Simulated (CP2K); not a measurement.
# CH5BFO− (SMILES C[BH-](O)F) at PM6

Aim: the vertical electron affinity of CH5BFO− at PM6, from 2 runs. 

The calculation is run with CP2K 2026.2.

6 further runs of the same task are left out: 1 that didn't finish, 5 set aside as unsound or not needed.

**1. The structure to begin with**

CH5BFO−: 9 atoms, total charge -1, spin state singlet. As SMILES, `C[BH-](O)F`. The shape is that of a GFN2-xTB optimisation. This is one conformer, not always the lowest.

Bond lengths: C1–B2 1.640 Å, B2–O3 1.482 Å, B2–F4 1.465 Å, C1–H5 1.092 Å, C1–H6 1.090 Å, C1–H7 1.090 Å, B2–H8 1.240 Å, O3–H9 0.957 Å. Some angles: C1–B2–O3 110.1°, C1–B2–F4 109.4°, O3–B2–F4 107.9°, C1–B2–H8 112.1°, O3–B2–H8 111.6°, F4–B2–H8 105.6°, B2–C1–H5 111.3°, B2–C1–H6 111.5°, B2–C1–H7 111.0°, B2–O3–H9 106.0°.

**2. Energy and forces at PM6**

Input file molecule.xyz:

```xyz
9

C     -0.514550     0.758990    -0.631140
B      0.277390    -0.485140     0.087140
O      0.819160    -0.054490     1.397570
F     -0.659630    -1.585220     0.327010
H     -0.967480     0.449140    -1.574770
H     -1.309970     1.147560     0.004940
H      0.166530     1.583190    -0.845590
H      1.164420    -0.956320    -0.640040
H      1.024130    -0.857700     1.874880
```

Input file job.py:

```python
import numpy as np
from ase.io import read
from ase.calculators.cp2k import CP2K

atoms = read("molecule.xyz")
atoms.set_cell([18.5, 19.2, 19.4])
atoms.center()
inp = """
&FORCE_EVAL
   METHOD QS
   &DFT
      CHARGE -1
      &QS
         METHOD PM6
         EPS_DEFAULT 1.0E-10
         &SE
            &COULOMB
               CUTOFF [angstrom] 50
               RC_RANGE [angstrom] 0
            &END COULOMB
            &EXCHANGE
               CUTOFF [angstrom] 50
               RC_RANGE [angstrom] 0
            &END EXCHANGE
         &END SE
      &END QS
      &POISSON
         PERIODIC NONE
         POISSON_SOLVER ANALYTIC
      &END POISSON
      &SCF
         SCF_GUESS ATOMIC
         EPS_SCF 1.0E-07
         MAX_SCF 100
         ADDED_MOS 4
         &DIAGONALIZATION
            ALGORITHM STANDARD
         &END DIAGONALIZATION
         &MIXING
            METHOD DIRECT_P_MIXING
            ALPHA 0.4
         &END MIXING
      &END SCF
      &PRINT
         &MOMENTS
            PERIODIC F
            REFERENCE COM
            MAX_MOMENT 1
         &END MOMENTS
         &MO ON
            ENERGIES T
            OCCUPATION_NUMBERS T
            NDIGITS 6
            &EACH
               QS_SCF 0
            &END EACH
            ADD_LAST NUMERIC
         &END MO
         &HIRSHFELD OFF
         &END HIRSHFELD
      &END PRINT
   &END DFT
   &SUBSYS
   &END SUBSYS
&END FORCE_EVAL
"""
cp2k = CP2K(command="cp2k.psmp -s", label="calc", inp=inp, basis_set=None, basis_set_file=None, potential_file=None, pseudo_potential=None, xc=None, cutoff=None, max_scf=None, charge=None, uks=False,
            force_eval_method=None, print_level="LOW", poisson_solver=None, stress_tensor=False)
atoms.calc = cp2k
print("E / eV:", round(atoms.get_potential_energy(), 6))
forces = atoms.get_forces()
print(np.array2string(forces, precision=5, suppress_small=True))
print("largest force / (eV/A): %.4f" % np.linalg.norm(forces, axis=1).max())
```

Command:

```bash
$ OMP_NUM_THREADS=1 python job.py
```

Log:

```text
E / eV: -1012.768551
[[-0.20685  0.31838 -0.08953]
 [-0.12489 -0.78215 -1.39838]
 [-0.26396 -0.67198  0.1202 ]
 [ 0.74198  0.96264  0.2157 ]
 [ 0.15514 -0.16503  0.20566]
 [ 0.15554 -0.17965  0.08149]
 [ 0.08103 -0.25957  0.16496]
 [-0.58418  0.39617  0.63423]
 [ 0.0462   0.3812   0.06565]]
largest force / (eV/A): 1.6071
```

calc.out:

```text
CP2K| version string:                                       CP2K version 2026.2
 CP2K| Input file name                                                  calc.inp

 GLOBAL| Basis set file name                                           BASIS_SET
 GLOBAL| Potential file name                                           POTENTIAL
 GLOBAL| Coordinate file name                                      __STD_INPUT__
 GLOBAL| Method name                                                        CP2K
 GLOBAL| Project name                                                       calc
 GLOBAL| Run type                                                   ENERGY_FORCE
 GLOBAL| FFT library                                                       FFTW3
 GLOBAL| Diagonalization library                                       ScaLAPACK
 GLOBAL| Global print level                                                  LOW
 GLOBAL| Total number of message passing processes                             1
 GLOBAL| Number of threads for this process                                    1
 GLOBAL| CPU model name                                 Intel(R) Xeon(R) 6975P-C

 GENERATE|  Preliminary Number of Bonds generated:                             0
 GENERATE|  Achieved consistency in connectivity generation.

 *** WARNING in qs_kind_types.F:2264 :: Information provided in the input ***
[... 5 lines left out ...]
 *** WARNING in qs_kind_types.F:2264 :: Information provided in the input ***
[... 5 lines left out ...]
 *** WARNING in qs_kind_types.F:2264 :: Information provided in the input ***
[... 80 lines left out ...]
  *** SCF run converged in    22 steps ***
[... 9 lines left out ...]
  Heat of formation [kcal/mol]:                              -196.40768981519952
[... 14 lines left out ...]
 SE_DIPOLE| Moment [a.u.]           0.07650141      -0.01110339       0.02880626
[... 1 line left out ...]
 SE_DIPOLE| Derivative [a.u.]       0.00000000       0.00000000       0.00000000
[... 27 lines left out ...]
 -------------------------------------------------------------------------------
```

It took 1.2 s on 1 thread of Intel Xeon 6975P-C (Granite Rapids), shared host; peak memory 0.19 GiB.

**3. Doublet [CH5BFO]2− at the same level**

molecule.xyz is that of step 2.

Edit job.py of step 2 so:

```diff
@@ -9,5 +9,7 @@
 &FORCE_EVAL
-   METHOD QS
+   METHOD Quickstep
    &DFT
-      CHARGE -1
+      CHARGE -2
+      MULTIPLICITY 2
+      UNRESTRICTED_KOHN_SHAM T
       &QS
@@ -34,3 +36,3 @@
          MAX_SCF 100
-         ADDED_MOS 4
+         ADDED_MOS 8
          &DIAGONALIZATION
@@ -66,8 +68,10 @@
 """
-cp2k = CP2K(command="cp2k.psmp -s", label="calc", inp=inp, basis_set=None, basis_set_file=None, potential_file=None, pseudo_potential=None, xc=None, cutoff=None, max_scf=None, charge=None, uks=False,
+cp2k = CP2K(command="cp2k.psmp -s", label="molecule", inp=inp, basis_set=None, basis_set_file=None, potential_file=None, pseudo_potential=None, xc=None, cutoff=None, max_scf=None, charge=None, uks=False,
             force_eval_method=None, print_level="LOW", poisson_solver=None, stress_tensor=False)
 atoms.calc = cp2k
-print("E / eV:", round(atoms.get_potential_energy(), 6))
-forces = atoms.get_forces()
-print(np.array2string(forces, precision=5, suppress_small=True))
-print("largest force / (eV/A): %.4f" % np.linalg.norm(forces, axis=1).max())
+e = atoms.get_potential_energy()
+f = atoms.get_forces()
+print(f"energy = {e:.6f} eV")
+print("forces (eV/angstrom):")
+for s, v in zip(atoms.get_chemical_symbols(), f):
+    print(f"{s:2s} {v[0]:10.5f} {v[1]:10.5f} {v[2]:10.5f}")
```

Command:

```bash
$ OMP_NUM_THREADS=1 python job.py
```

Log:

```text
energy = -1004.352448 eV
forces (eV/angstrom):
C    -0.92180    1.61027   -1.62316
B    -0.06028   -0.44003   -1.27952
O     1.18347    0.03125    2.33125
F    -0.52469   -0.94988    0.01749
H     0.10616   -0.12092    0.14189
H     0.27448   -0.37602    0.20152
H     0.12532   -0.29977    0.19284
H    -0.22971    0.12716   -0.03577
H     0.04705    0.41794    0.05347
```

molecule.out:

```text
CP2K| version string:                                       CP2K version 2026.2
 CP2K| Input file name                                              molecule.inp

 GLOBAL| Basis set file name                                           BASIS_SET
 GLOBAL| Potential file name                                           POTENTIAL
 GLOBAL| Coordinate file name                                      __STD_INPUT__
 GLOBAL| Method name                                                        CP2K
 GLOBAL| Project name                                                   molecule
 GLOBAL| Run type                                                   ENERGY_FORCE
 GLOBAL| FFT library                                                       FFTW3
 GLOBAL| Diagonalization library                                       ScaLAPACK
 GLOBAL| Global print level                                                  LOW
 GLOBAL| Total number of message passing processes                             1
 GLOBAL| Number of threads for this process                                    1
 GLOBAL| CPU model name                                 Intel(R) Xeon(R) 6975P-C

 GENERATE|  Preliminary Number of Bonds generated:                             0
 GENERATE|  Achieved consistency in connectivity generation.

 *** WARNING in qs_kind_types.F:2264 :: Information provided in the input ***
[... 5 lines left out ...]
 *** WARNING in qs_kind_types.F:2264 :: Information provided in the input ***
[... 5 lines left out ...]
 *** WARNING in qs_kind_types.F:2264 :: Information provided in the input ***
[... 17 lines left out ...]
 *** warning.                                                              ***
[... 103 lines left out ...]
  *** SCF run converged in    50 steps ***
[... 9 lines left out ...]
  Heat of formation [kcal/mol]:                                -2.32774078097497
[... 26 lines left out ...]
 SE_DIPOLE| Moment [a.u.]           0.44043739       0.15425948      -0.08822259
[... 1 line left out ...]
 SE_DIPOLE| Derivative [a.u.]       0.00000000       0.00000000       0.00000000
[... 27 lines left out ...]
 -------------------------------------------------------------------------------
```

Run time: 1.3 s. Hardware: 1 thread of Intel Xeon 6975P-C (Granite Rapids), shared host; peak memory 0.19 GiB.

**4. What came out**

Level: PM6.

```
                                              quantity            value
                         singlet CH5BFO−: total energy     -37.21856 Eh
                          singlet CH5BFO−: HOMO energy         -3.86 eV
                          singlet CH5BFO−: LUMO energy          8.57 eV
                        singlet CH5BFO−: HOMO–LUMO gap         12.44 eV
                    singlet CH5BFO−: heat of formation  -196.4 kcal/mol
                      doublet [CH5BFO]2−: total energy     -36.90927 Eh
doublet [CH5BFO]2−: HOMO energy (highest over α and β)          8.25 eV
 doublet [CH5BFO]2−: LUMO energy (lowest over α and β)         15.49 eV
                 doublet [CH5BFO]2−: heat of formation    -2.3 kcal/mol
   vertical electron affinity (to the doublet dianion)        -8.416 eV
```

In words: The dianion lies 8.42 eV (812 kJ/mol) above the anion: the electron isn't bound at this level. The HOMO (doublet [CH5BFO]2−) lies at positive energy, 8.25 eV: the electron is unbound at this level or held by a compact basis; values depend on the basis.
